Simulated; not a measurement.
# GdYO3: the cost of one run

Method: DFT PBE, scalar-relativistic, plane waves, PAW.

### 1 The starting structure

Symmetry: Pm-3m, No. 221, cubic system. The conventional cell has a = 4.712 Å, b = 4.712 Å, c = 4.712 Å, α = 90.00°, β = 90.00°, γ = 90.00°. Around Y (site symmetry m-3m) lie 12 O at 3.33 Å. Gd (site symmetry m-3m) has 6 O at 2.36 Å as nearest neighbours. O (site symmetry 4/mmm) has 2 Gd at 2.36 Å and 4 Y at 3.33 Å as nearest neighbours.

Structure file:

```cif
data_structure
_symmetry_space_group_name_H-M 'P 1'
_symmetry_Int_Tables_number 1
_cell_length_a 4.7119
_cell_length_b 4.7119
_cell_length_c 4.7119
_cell_angle_alpha 90.000
_cell_angle_beta 90.000
_cell_angle_gamma 90.000
_cell_volume 104.62
loop_
_atom_site_label
_atom_site_type_symbol
_atom_site_fract_x
_atom_site_fract_y
_atom_site_fract_z
_atom_site_occupancy
Y1 Y 0.00000 0.00000 0.00000 1
Gd1 Gd 0.50000 0.50000 0.50000 1
O1 O 0.00000 0.50000 0.50000 1
O2 O 0.50000 0.00000 0.50000 1
O3 O 0.50000 0.50000 0.00000 1
```

The cell is invented: species swapped into a database cell of Sr3BiP (Pm-3m, No. 221), with O on the Sr sites, Y on the Bi sites and Gd on the P sites. Lengths come from tabulated atomic sizes and are only a guess.

### 2 The guess as it stands, on a coarse mesh

input.yaml

```yaml
crystal:
  lattice:
    - [4.71193437, 0.0, 0.0]
    - [0.0, 4.71193437, 0.0]
    - [0.0, 0.0, 4.71193437]
  atoms:
    - { symbol: "Y", position: [0.0, 0.0, 0.0] }
    - { symbol: Gd, position: [0.5, 0.5, 0.5], spin: 7.0 }
    - { symbol: O, position: [0.0, 0.5, 0.5] }
    - { symbol: O, position: [0.5, 0.0, 0.5] }
    - { symbol: O, position: [0.5, 0.5, 0.0] }
basis:
  ecutwfc: 420
kpoints:
  mp_grid: { grid: [4, 4, 4] }
hamiltonian:
  xc: pbe
scf:
  occupations: { method: gaussian, width: 0.1 }
  lower_state_search: "off"
output:
  forces: true
  stress: true
  eigenvalues: true
  populations: true
magnetization:
  spin_polarized: true
```

Started as:

```
> dft run input.yaml --threads 1 --pin off --max-ram 2560MiB --backend cpu --events-out ev --progress --plain --runs-dir out
```

Q: Estimate wall time and peak memory on 1 thread of AMD EPYC (Zen 3), shared host.

About 11 s, with a peak of 0.43 GiB.
